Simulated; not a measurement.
# HfGa2SeS2: from a guess to a relaxed structure, part 2 of 4

The task: take a trial cell of HfGa2SeS2 to zero force and stress.

DFT PBE, scalar-relativistic, plane waves, PAW. The steps go on from the part before.

### Step 3. Rough relaxation on the coarse mesh

input.yaml reads:

```yaml
crystal:
  lattice:
    - [4.44990216, 0.0, 0.0]
    - [0.0, 4.44990216, 0.0]
    - [0.0, 0.0, 6.1523995]
  atoms:
    - { symbol: Hf, position: [0.0, 0.0, 0.0] }
    - { symbol: Ga, position: [0.5, 0.5, 0.77530301] }
    - { symbol: Ga, position: [0.5, 0.5, 0.22469699] }
    - { symbol: Se, position: [0.0, 0.0, 0.5] }
    - { symbol: S, position: [0.0, 0.5, 0.5] }
    - { symbol: S, position: [0.5, 0.0, 0.5] }
basis:
  ecutwfc: 420
kpoints:
  mp_grid: { grid: [4, 4, 4] }
hamiltonian:
  xc: pbe
scf:
  occupations: { method: gaussian, width: 0.1 }
  lower_state_search: "off"
output:
  forces: true
  stress: true
  eigenvalues: true
relax:
  adjacent_minimum: "off"
  f_tol: 0.04
  max_steps: 70
  cell: { stress_tol: 0.4 }
```

Launch:

```
dft run input.yaml --threads 1 --pin off --max-ram 2560MiB --backend cpu --events-out ev --progress --plain --runs-dir out
```

Output:

```text
Warning: RAYON_NUM_THREADS=1 ignored (pool sized by the plan → 1); use --threads N
Engine: dft, x86_64-unknown-linux-gnu
Pseudopotentials: kind: paw
Pseudopotential: Hf, paw, valence charge 26, recommended cutoff 420 eV (normal), Hf.paw
Pseudopotential: Ga, paw, valence charge 13, recommended cutoff 420 eV (normal), Ga.paw
Pseudopotential: Se, paw, valence charge 16, recommended cutoff 420 eV (normal), Se.paw
Pseudopotential: S, paw, valence charge 6, recommended cutoff 420 eV (normal), S.paw
Functional definition: PBE
  parameter kappa = 0.804
  parameter beta = 0.06672455060314922
  exchange = pbe_x(kappa = kappa, mu = beta*pi^2/3)
  correlation = pbe_c(beta = beta)
Crystal: 6 atoms, lattice volume = 121.828 Å³
Basis set: ecut = 420 eV, 2421 PW (Γ), exchange–correlation on 60×60×90 points (8 copies of the dense FFT grid, shifted against one another)
Bands: 48, of which v1, the nominal top of the filled ones, is band 40 counted from 1 (39 counted from 0)
Symmetry: 16 space group operations
Space group: P4/mmm (ITA 123), of the structure as read, at distance tolerance 5.0e-5 Å
k-points: 18 of 64
Non-local potential: Hf, projectors of the file, l = 0: 3, l = 1: 2, l = 2: 2, l = 3: 3
Non-local potential: Ga, projectors of the file, l = 0: 2, l = 1: 2, l = 2: 3, l = 3: 1
Non-local potential: Se, projectors of the file, l = 0: 2, l = 1: 2, l = 2: 3, l = 3: 1
Non-local potential: S, projectors of the file, l = 0: 2, l = 1: 2, l = 2: 2
PAW form: soft (Blöchl's): semilocal exchange-correlation on the pseudo side does not see the compensation charge
PAW one-centre angular grid: Hf, 590 points (default); XC on 64 Gauss nodes
PAW one-centre angular grid: Ga, 590 points (default); XC on 64 Gauss nodes
PAW one-centre angular grid: Se, 590 points (default); XC on 64 Gauss nodes
PAW one-centre angular grid: S, 110 points (default); XC on 64 Gauss nodes
Initial density: superposition of atomic densities (neutral atoms: chi_scale 0, normalization atom), corrected by the library's trained network
Initial wavefunctions: pseudopotential atomic-orbital guess
Functional: x = pbe(κ = 0.804, μ = 0.2195149727645171), c = pbe(β = 0.06672455060314922)
SCF iter   1: F=—  HF=-30556.768319 eV  |F-HF|=—  |Δ(HF+E_count)|=         —  Δρ=1.41e-2  dr2=1.15e0  ethr=1.77e-3  ⟨swp⟩=7.0  Hψ=3139  notcnv=0
preconditioner: auto → Resta (q_TF=auto, 2.544 Å⁻¹)  ε∞=5.5  [insulator: Δε(μ)=0.112 eV  Ē_g=12.544 eV  σ=0.100 eV  W_gap=0.55  n_scr=36 (ndim 8)  ℏωp=26.5 eV  f_vac=0.000  D(μ)=3.42/eV (n_scr^D=28)  ε∞_Penn≈5.5]
SCF iter   2: F=—  HF=-30556.624442 eV  |F-HF|=—  |Δ(HF+E_count)|=   1.44e-1  Δρ=7.40e-3  dr2=3.17e-1  ethr=1.43e-3  ⟨swp⟩=1.8  Hψ=1028  notcnv=0  defer=13
preconditioner: auto → Kerker (q_TF=auto, 2.544 Å⁻¹)  [metal: Δε(μ)=0.071 eV  Ē_g=12.515 eV  σ=0.100 eV  W_gap=0.35  n_scr=36 (ndim 8)  ℏωp=26.5 eV  f_vac=0.000  D(μ)=4.41/eV (n_scr^D=36)]
SCF iter   3: F=—  HF=-30556.578804 eV  |F-HF|=—  |Δ(HF+E_count)|=   4.56e-2  Δρ=2.00e-3  dr2=6.55e-3  ethr=3.97e-4  ⟨swp⟩=2.1  Hψ=1097  notcnv=0  defer=27
SCF iter   4: F=—  HF=-30556.575167 eV  |F-HF|=—  |Δ(HF+E_count)|=   3.64e-3  Δρ=1.35e-3  dr2=3.72e-3  ethr=8.18e-6  ⟨swp⟩=2.1  Hψ=1646  notcnv=0  defer=34
SCF iter   5: F=—  HF=-30556.574834 eV  |F-HF|=—  |Δ(HF+E_count)|=   3.34e-4  Δρ=5.24e-4  dr2=1.63e-3  ethr=4.64e-6  ⟨swp⟩=2.0  Hψ=1178  notcnv=0  defer=34
SCF iter   6: F=—  HF=-30556.574574 eV  |F-HF|=—  |Δ(HF+E_count)|=   2.60e-4  Δρ=2.61e-4  dr2=4.01e-4  ethr=2.04e-6  ⟨swp⟩=2.2  Hψ=1416  notcnv=0  defer=34
SCF iter   7: F=—  HF=-30556.574522 eV  |F-HF|=—  |Δ(HF+E_count)|=   5.19e-5  Δρ=7.10e-5  dr2=1.66e-5  ethr=5.01e-7  ⟨swp⟩=2.0  Hψ=980  notcnv=0  defer=34
SCF iter   8: F=—  HF=-30556.574489 eV  |F-HF|=—  |Δ(HF+E_count)|=   3.24e-5  Δρ=2.72e-5  dr2=7.43e-7  ethr=2.07e-8  ⟨swp⟩=2.0  Hψ=1367  notcnv=0  defer=35
SCF iter   9: F=—  HF=-30556.574489 eV  |F-HF|=—  |Δ(HF+E_count)|=   5.20e-7  Δρ=8.88e-6  dr2=2.23e-7  ethr=1.25e-10  ⟨swp⟩=9.9  Hψ=4003  notcnv=0
SCF iter  10: F=-30556.574489 eV  HF=-30556.574489 eV  |F-HF|=1.09e-8  |Δ(HF+E_count)|=   2.75e-9  Δρ=3.25e-6  dr2=1.67e-8  ethr=1.25e-10  ⟨swp⟩=4.0  Hψ=3044  notcnv=0
SCF 1 converged in 10 iterations: F = -30556.574489 eV  dr2 = 1.67e-8
relax step   1: F+E_penalty+E_count = -30556.57448892 eV  Δ(F+E_penalty+E_count) = +0.000e0 eV  max|allowed force component| = 1.793e-1 eV/Å  Δτ_max = 0.0000 Å  P = +7.450 GPa  Ω = 121.828 Å³  (10 SCF iters, dr2 threshold 1.00e-7 eV, accepted)
Crystal: 6 atoms, lattice volume = 125.729 Å³
Basis set: ecut = 420 eV, 2451 PW (Γ), exchange–correlation on 60×60×90 points (8 copies of the dense FFT grid, shifted against one another)
Initial density: handed on by an earlier stage of this run
Initial wavefunctions: those handed on with the density
iter 1 solved again at ethr=1.99e-4 eV; its pass at ethr=3.10e-3 eV (dr2=1.60e-1 eV) is discarded
SCF iter   1: F=—  HF=-30557.563905 eV  |F-HF|=—  |Δ(HF+E_count)|=         —  Δρ=6.88e-3  dr2=1.60e-1  ethr=1.99e-4  ⟨swp⟩=1.5  Hψ=5460  notcnv=0
preconditioner: auto → Kerker (q_TF=auto, 2.530 Å⁻¹)  [metal: Δε(μ)=0.055 eV  Ē_g=12.390 eV  σ=0.100 eV  W_gap=0.30  n_scr=28 (ndim 8)  ℏωp=26.1 eV  f_vac=0.000  D(μ)=5.11/eV (n_scr^D=36)]
SCF iter   2: F=—  HF=-30557.546367 eV  |F-HF|=—  |Δ(HF+E_count)|=   1.75e-2  Δρ=4.13e-3  dr2=7.30e-2  ethr=1.99e-4  ⟨swp⟩=1.2  Hψ=906  notcnv=0
SCF iter   3: F=—  HF=-30557.534263 eV  |F-HF|=—  |Δ(HF+E_count)|=   1.21e-2  Δρ=1.08e-3  dr2=3.53e-3  ethr=9.13e-5  ⟨swp⟩=2.1  Hψ=1267  notcnv=0
SCF iter   4: F=—  HF=-30557.532822 eV  |F-HF|=—  |Δ(HF+E_count)|=   1.44e-3  Δρ=8.12e-4  dr2=1.63e-3  ethr=4.41e-6  ⟨swp⟩=2.0  Hψ=1549  notcnv=0
SCF iter   5: F=—  HF=-30557.532433 eV  |F-HF|=—  |Δ(HF+E_count)|=   3.89e-4  Δρ=2.36e-4  dr2=2.52e-4  ethr=2.04e-6  ⟨swp⟩=2.0  Hψ=1231  notcnv=0
SCF iter   6: F=—  HF=-30557.532325 eV  |F-HF|=—  |Δ(HF+E_count)|=   1.08e-4  Δρ=8.11e-5  dr2=1.34e-5  ethr=3.16e-7  ⟨swp⟩=2.0  Hψ=1580  notcnv=0
SCF iter   7: F=—  HF=-30557.532319 eV  |F-HF|=—  |Δ(HF+E_count)|=   6.07e-6  Δρ=4.78e-5  dr2=2.99e-6  ethr=1.68e-8  ⟨swp⟩=2.1  Hψ=1591  notcnv=0
SCF iter   8: F=-30557.532318 eV  HF=-30557.532318 eV  |F-HF|=3.68e-8  |Δ(HF+E_count)|=   4.17e-7  Δρ=1.06e-5  dr2=1.95e-7  ethr=7.50e-10  ⟨swp⟩=6.3  Hψ=5021  notcnv=0
SCF 2 converged in 8 iterations: F = -30557.532318 eV  dr2 = 1.95e-7
relax step   2: F+E_penalty+E_count = -30557.53231845 eV  Δ(F+E_penalty+E_count) = -9.578e-1 eV  max|allowed force component| = 1.404e-1 eV/Å  Δτ_max = 0.0010 Å  P = +3.209 GPa  Ω = 125.729 Å³  energy of the carried Pulay correction = -6.530e-4 eV  (8 SCF iters, dr2 threshold 6.00e-7 eV, accepted)
Crystal: 6 atoms, lattice volume = 126.236 Å³
Basis set: ecut = 420 eV, 2435 PW (Γ), exchange–correlation on 60×60×90 points (8 copies of the dense FFT grid, shifted against one another)
iter 1 solved again at ethr=5.75e-5 eV; its pass at ethr=3.10e-3 eV (dr2=4.60e-2 eV) is discarded
SCF iter   1: F=—  HF=-30557.924343 eV  |F-HF|=—  |Δ(HF+E_count)|=         —  Δρ=5.71e-3  dr2=4.60e-2  ethr=5.75e-5  ⟨swp⟩=1.9  Hψ=5691  notcnv=0
preconditioner: auto → Kerker (q_TF=auto, 2.529 Å⁻¹)  [metal: Δε(μ)=0.020 eV  Ē_g=12.366 eV  σ=0.100 eV  W_gap=0.11  n_scr=28 (ndim 8)  ℏωp=26.0 eV  f_vac=0.000  D(μ)=4.56/eV (n_scr^D=28)]
SCF iter   2: F=—  HF=-30557.914343 eV  |F-HF|=—  |Δ(HF+E_count)|=   1.00e-2  Δρ=3.36e-3  dr2=1.96e-2  ethr=5.75e-5  ⟨swp⟩=1.0  Hψ=864  notcnv=0
SCF iter   3: F=—  HF=-30557.908576 eV  |F-HF|=—  |Δ(HF+E_count)|=   5.77e-3  Δρ=6.48e-4  dr2=9.77e-4  ethr=2.45e-5  ⟨swp⟩=2.0  Hψ=1592  notcnv=0
SCF iter   4: F=—  HF=-30557.908340 eV  |F-HF|=—  |Δ(HF+E_count)|=   2.35e-4  Δρ=3.64e-4  dr2=3.98e-4  ethr=1.22e-6  ⟨swp⟩=2.0  Hψ=1521  notcnv=0
SCF iter   5: F=—  HF=-30557.908397 eV  |F-HF|=—  |Δ(HF+E_count)|=   5.67e-5  Δρ=1.75e-4  dr2=1.11e-4  ethr=4.97e-7  ⟨swp⟩=2.0  Hψ=1461  notcnv=0
SCF iter   6: F=—  HF=-30557.908374 eV  |F-HF|=—  |Δ(HF+E_count)|=   2.31e-5  Δρ=8.27e-5  dr2=1.90e-5  ethr=1.39e-7  ⟨swp⟩=2.0  Hψ=1542  notcnv=0
SCF iter   7: F=—  HF=-30557.908370 eV  |F-HF|=—  |Δ(HF+E_count)|=   4.18e-6  Δρ=3.47e-5  dr2=2.26e-6  ethr=2.38e-8  ⟨swp⟩=2.0  Hψ=1595  notcnv=0
SCF iter   8: F=-30557.908369 eV  HF=-30557.908370 eV  |F-HF|=4.25e-7  |Δ(HF+E_count)|=   2.60e-8  Δρ=1.65e-5  dr2=2.91e-7  ethr=7.50e-10  ⟨swp⟩=9.2  Hψ=5027  notcnv=0
SCF 3 converged in 8 iterations: F = -30557.908369 eV  dr2 = 2.91e-7
relax step   3: F+E_penalty+E_count = -30557.90836943 eV  Δ(F+E_penalty+E_count) = -3.761e-1 eV  max|allowed force component| = 2.741e-1 eV/Å  Δτ_max = 0.0127 Å  P = +2.207 GPa  Ω = 126.236 Å³  energy of the carried Pulay correction = -7.363e-4 eV  (8 SCF iters, dr2 threshold 6.00e-7 eV, accepted)
[... 14 lines left out ...]
relax step   4: F+E_penalty+E_count = -30558.02978454 eV  Δ(F+E_penalty+E_count) = -1.214e-1 eV  max|allowed force component| = 1.536e-1 eV/Å  Δτ_max = 0.0642 Å  P = +1.198 GPa  Ω = 129.442 Å³  energy of the carried Pulay correction = -1.256e-3 eV  (9 SCF iters, dr2 threshold 6.00e-7 eV, accepted)
[... 16 lines left out ...]
relax step   5: F+E_penalty+E_count = -30558.03420532 eV  Δ(F+E_penalty+E_count) = -4.421e-3 eV  max|allowed force component| = 7.225e-1 eV/Å  Δτ_max = 0.1249 Å  P = +1.124 GPa  Ω = 133.019 Å³  energy of the carried Pulay correction = -1.820e-3 eV  (10 SCF iters, dr2 threshold 6.00e-7 eV, accepted)
[... 14 lines left out ...]
relax step   6: F+E_penalty+E_count = -30558.11641387 eV  Δ(F+E_penalty+E_count) = -8.221e-2 eV  max|allowed force component| = 1.995e-1 eV/Å  Δτ_max = 0.0875 Å  P = -0.213 GPa  Ω = 133.657 Å³  energy of the carried Pulay correction = -1.919e-3 eV  (9 SCF iters, dr2 threshold 6.00e-7 eV, accepted)
[... 12 lines left out ...]
relax step   7: F+E_penalty+E_count = -30558.12089415 eV  Δ(F+E_penalty+E_count) = -4.480e-3 eV  max|allowed force component| = 9.894e-2 eV/Å  Δτ_max = 0.0312 Å  P = +0.063 GPa  Ω = 133.620 Å³  energy of the carried Pulay correction = -1.913e-3 eV  (8 SCF iters, dr2 threshold 6.00e-7 eV, accepted)
[... 10 lines left out ...]
relax step   8: F+E_penalty+E_count = -30558.12205206 eV  Δ(F+E_penalty+E_count) = -1.158e-3 eV  max|allowed force component| = 2.175e-3 eV/Å  Δτ_max = 0.0104 Å  P = -0.004 GPa  Ω = 133.555 Å³  energy of the carried Pulay correction = -1.903e-3 eV  (6 SCF iters, dr2 threshold 6.00e-7 eV, accepted)
Basis set: ecut = 420 eV, 2629 PW (Γ), exchange–correlation on 72×72×72 points (8 copies of the dense FFT grid, shifted against one another)
Initial wavefunctions: pseudopotential atomic-orbital guess (no wavefunctions were taken with the density)
iter 1 solved again at ethr=1.97e-7 eV; its pass at ethr=3.10e-3 eV (dr2=1.58e-4 eV) is discarded
SCF iter   1: F=—  HF=-30558.111691 eV  |F-HF|=—  |Δ(HF+E_count)|=         —  Δρ=1.78e-3  dr2=1.28e-4  ethr=1.97e-7  ⟨swp⟩=3.0  Hψ=4942  notcnv=0
preconditioner: auto → Kerker (q_TF=auto, 2.505 Å⁻¹)  [metal: Δε(μ)=0.071 eV  Ē_g=12.161 eV  σ=0.100 eV  W_gap=0.38  n_scr=28 (ndim 8)  ℏωp=25.3 eV  f_vac=0.001  D(μ)=3.84/eV (n_scr^D=26)]
SCF iter   2: F=—  HF=-30558.129724 eV  |F-HF|=—  |Δ(HF+E_count)|=   1.80e-2  Δρ=9.30e-4  dr2=6.34e-5  ethr=1.60e-7  ⟨swp⟩=2.0  Hψ=1597  notcnv=0
SCF iter   3: F=—  HF=-30558.134727 eV  |F-HF|=—  |Δ(HF+E_count)|=   5.00e-3  Δρ=4.37e-4  dr2=1.28e-5  ethr=7.93e-8  ⟨swp⟩=2.1  Hψ=1396  notcnv=0
SCF iter   4: F=—  HF=-30558.136084 eV  |F-HF|=—  |Δ(HF+E_count)|=   1.36e-3  Δρ=2.20e-5  dr2=8.86e-7  ethr=1.60e-8  ⟨swp⟩=2.0  Hψ=1228  notcnv=0
SCF iter   5: F=—  HF=-30558.136090 eV  |F-HF|=—  |Δ(HF+E_count)|=   6.40e-6  Δρ=1.41e-5  dr2=4.56e-7  ethr=1.11e-9  ⟨swp⟩=2.0  Hψ=1590  notcnv=0
SCF iter   6: F=—  HF=-30558.136091 eV  |F-HF|=—  |Δ(HF+E_count)|=   3.14e-7  Δρ=6.38e-6  dr2=1.45e-7  ethr=5.70e-10  ⟨swp⟩=2.0  Hψ=1260  notcnv=0
SCF iter   7: F=—  HF=-30558.136091 eV  |F-HF|=—  |Δ(HF+E_count)|=   5.34e-8  Δρ=3.83e-6  dr2=2.87e-8  ethr=1.81e-10  ⟨swp⟩=2.1  Hψ=1577  notcnv=0
SCF iter   8: F=—  HF=-30558.136091 eV  |F-HF|=—  |Δ(HF+E_count)|=   4.99e-8  Δρ=1.65e-6  dr2=8.70e-9  ethr=3.58e-11  ⟨swp⟩=2.3  Hψ=1595  notcnv=0
SCF iter   9: F=-30558.136091 eV  HF=-30558.136091 eV  |F-HF|=1.00e-9  |Δ(HF+E_count)|=   1.97e-9  Δρ=6.66e-7  dr2=1.43e-9  ethr=4.80e-12  ⟨swp⟩=4.1  Hψ=3095  notcnv=0
SCF 9 converged in 9 iterations: F = -30558.136091 eV  dr2 = 1.43e-9
relax step   9: F+E_penalty+E_count = -30558.13609066 eV  Δ(F+E_penalty+E_count) = -1.404e-2 eV  max|allowed force component| = 2.537e-3 eV/Å  Δτ_max = 0.0000 Å  P = +0.210 GPa  Ω = 133.555 Å³  stress off target by 3.17e-1 GPa  SCF on the basis re-selected at this cell (its energy is not comparable with the rows above)  (9 SCF iters)
basis re-selected at this cell: Δ(F+E_penalty+E_count) = -1.404e-2 eV, ΔP = +0.214 GPa vs the last step (what re-selecting the basis moved, of the pressure what is left beyond the Pulay correction that the steps carried, after the strain that the cell walked since its last selection, with what the two solves' SCF thresholds leave and, on support functions, any second-order correction that the steps lacked; it is no measure of the basis error at this ecutwfc). The dense FFT grid was sized anew with the basis: this SCF ran on 36×36×36 points, the steps before it on 30×30×45, so part of this shift can come from that change (see relax.cell in the input reference). This SCF's stress stands 3.17e-1 GPa from its target on what of the cell is left free (relax.cell.stress_tol is 4.00e-1 GPa) and its largest allowed force component is 2.54e-3 eV/Å (relax.f_tol is 4.00e-2 eV/Å): within both
SCF converged after 9 iterations
Free energy (F): -30558.136091 eV
Harris-Foulkes:  -30558.136091 eV  (|F-HF|=1.00e-9)
Internal energy: -30558.116752 eV  (E = F + TS)
E sigma→0 (E₀):  -30558.126421 eV
Entropy (-TS):   -0.019339 eV (-3.223 meV/atom)
Fermi energy:    9.888114 eV
--- Per-component energies (eV) ---
  E_band       = -685.478753
  E_kinetic    = 975.944518
  E_local      = -13453.408470  (includes V_loc(G=0)·N_el)
  E_nonlocal   = -936.057206
  E_hartree    = 6278.001175
  E_xc         = -733.267618
  E_vxc        = -650.074504  (∫ρ·V_xc dr)
  E_paw        = -14009.395898  (= ΣΔE_a)
  E_vpaw       = 822.114769  (= ΣTr[D̂ρ^β])
  E_aug_tail   = -0.000859  (compensation charges beyond the density's cutoff)
  E_ewald      = -8679.932394
  E_smearing   = -0.019339  (= −TS)
  E_closure    = -0.000000  (closes the sum)
  Σ components = -30558.136091   (vs F -30558.136091, Δ=0.00e0)
--- Forces (eV/Å), atoms counted from 1 ---
  atom   1  Hf     0.00000000     0.00000000     0.00000000
  atom   2  Ga     0.00000000     0.00000000    -0.00253726
  atom   3  Ga     0.00000000     0.00000000     0.00253726
  atom   4  Se     0.00000000     0.00000000     0.00000000
  atom   5  S      0.00000000     0.00000000     0.00000000
  atom   6  S      0.00000000     0.00000000     0.00000000
  max |Σ_I F_I| component: 2.76e-30 eV/Å
--- Stress (GPa, compression-positive) ---
        0.317081      -0.000000       0.000000
       -0.000000       0.317081       0.000000
        0.000000       0.000000      -0.005376
  P = ⅓ Tr σ = 0.2096 GPa (2.096 kbar)
--- Band table (eV; the first three rows and the last of 18) ---
  k-point 0: bands = ["-54.1163", "-39.7732", "-39.7724", "-39.6354", "-39.6354", "-39.6009", "-22.6930", "-22.6930", "-22.6733", "-6.6645", "-5.0891", "-4.9193", "-4.9193", "-4.8967", "-4.8205", "-4.7941", "-4.7872", "-4.6840", "-4.6840", "-4.5834", "-4.1676", "-4.1676", "-4.0972", "-4.0771", "-4.0261", "-4.0261", "-4.0126", "-2.8355", "-1.7310", "2.2823", "2.2823", "3.5767", "3.7386", "6.3671", "6.3671", "7.2525", "7.2897", "7.8768", "9.3686", "9.3686", "9.9345", "10.2906", "10.7171", "11.0348", "11.2726", "12.2239", "12.2239", "13.7021"]
  k-point 1: bands = ["-54.1162", "-39.7732", "-39.7724", "-39.6354", "-39.6354", "-39.6012", "-22.6929", "-22.6929", "-22.6748", "-6.5775", "-5.0162", "-4.8873", "-4.8868", "-4.8868", "-4.8158", "-4.8028", "-4.7919", "-4.7193", "-4.7193", "-4.6516", "-4.1676", "-4.1676", "-4.0978", "-4.0771", "-4.0253", "-4.0253", "-4.0108", "-2.8287", "-1.6257", "2.2408", "2.2408", "2.4631", "4.4581", "6.0925", "6.4334", "6.4334", "6.9493", "8.5216", "9.6730", "9.6730", "9.8388", "10.3727", "10.4575", "11.3349", "11.3349", "12.6698", "13.2516", "13.7733"]
  k-point 2: bands = ["-54.1162", "-39.7732", "-39.7724", "-39.6354", "-39.6354", "-39.6016", "-22.6928", "-22.6928", "-22.6763", "-6.4874", "-4.8814", "-4.8755", "-4.8186", "-4.8186", "-4.8139", "-4.8066", "-4.8010", "-4.7902", "-4.7902", "-4.7816", "-4.1676", "-4.1676", "-4.0984", "-4.0772", "-4.0245", "-4.0245", "-4.0083", "-2.8219", "-1.5059", "1.9037", "2.2001", "2.2001", "4.3561", "5.7200", "6.5129", "6.5129", "6.7107", "8.4912", "9.9460", "9.9460", "10.3428", "10.4641", "10.8769", "10.8769", "10.9346", "13.1705", "13.5173", "14.0203"]
  k-point 17: bands = ["-54.1162", "-39.7732", "-39.7724", "-39.6354", "-39.6354", "-39.6015", "-22.6940", "-22.6940", "-22.6759", "-5.3275", "-4.8786", "-4.8725", "-4.8725", "-4.8194", "-4.8194", "-4.8090", "-4.8082", "-4.8056", "-4.7817", "-4.7731", "-4.1677", "-4.1677", "-4.0970", "-4.0776", "-4.0246", "-4.0246", "-3.9644", "-3.7150", "-3.7150", "2.0272", "3.4313", "3.7903", "5.5815", "5.5815", "6.9444", "7.1077", "7.1077", "8.1423", "8.1746", "9.8203", "10.7555", "10.8668", "10.8668", "10.9168", "11.0872", "12.0274", "12.0274", "13.1940"]
--- Relaxed structure (8 steps of the walk, 8 accepted, 1 SCFs on fresh bases) ---
  F+E_penalty+E_count = -30558.13609066 eV   max|allowed force component| = 2.537e-3 eV/Å   (the final SCF, on the basis selected at the relaxed cell)
  cell:  # Å, volume = 133.5553 Å³
    - [5.011276393995393, -2.333867692481658e-33, 0.0]
    - [-2.333867692481658e-33, 5.011276393995393, 0.0]
    - [0.0, 0.0, 5.318195785716252]
  atoms:
    - { symbol: Hf, position: [2.619076608406308e-35, -1.4793063145920518e-36, -3.7594513077958324e-19] }
    - { symbol: Ga, position: [0.5, 0.5, 0.7573046847498293] }
    - { symbol: Ga, position: [0.5, 0.5, 0.24269531525017077] }
    - { symbol: Se, position: [-4.4815937016355396e-35, -1.4793063145920518e-36, 0.49999999999999994] }
    - { symbol: S, position: [1.1651298306358304e-35, 0.5, 0.49999999999999994] }
    - { symbol: S, position: [0.5, 8.875837887551805e-37, 0.49999999999999994] }
```

Run time: 29 s. Hardware: 1 thread of AMD EPYC 9R45 (Zen 5), shared host; peak memory 0.56 GiB.

Relaxation path:

| step | E - E(step 1) (eV/cell) | largest force component (eV/Å) | pressure (GPa) | volume (Å³) |
| --- | --- | --- | --- | --- |
| 1 | 0.0000 | 0.1793 | 7.45 | 121.83 |
| 2 | -0.9578 | 0.1404 | 3.21 | 125.73 |
| 3 | -1.3339 | 0.2741 | 2.21 | 126.24 |
| 4 | -1.4553 | 0.1536 | 1.20 | 129.44 |
| 5 | -1.4597 | 0.7225 | 1.12 | 133.02 |
| 6 | -1.5419 | 0.1995 | -0.21 | 133.66 |
| 7 | -1.5464 | 0.0989 | 0.06 | 133.62 |
| 8 | -1.5476 | 0.0022 | 0.00 | 133.56 |
| 9 | -1.5616 | 0.0025 | 0.21 | 133.56 |

Step 1 is the start. Step 9 repeats the geometry before it on a plane-wave basis chosen anew for that cell, so its energy need not be comparable with the rows above.

|  | before | after | change |
| --- | --- | --- | --- |
| a (Å) | 4.450 | 5.011 | +12.6 % |
| b (Å) | 4.450 | 5.011 | +12.6 % |
| c (Å) | 6.152 | 5.318 | -13.6 % |
| volume (Å³/atom) | 20.30 | 22.26 | +9.6 % |
| shortest distance (Å) | 2.225 | 2.506 | +12.6 % |
| space group (0.01 Å) | P4/mmm | P4/mmm | same |

The run keeps the 16 symmetry operations of the start, so it could not have lowered the symmetry.

[end of part 2 of 4]
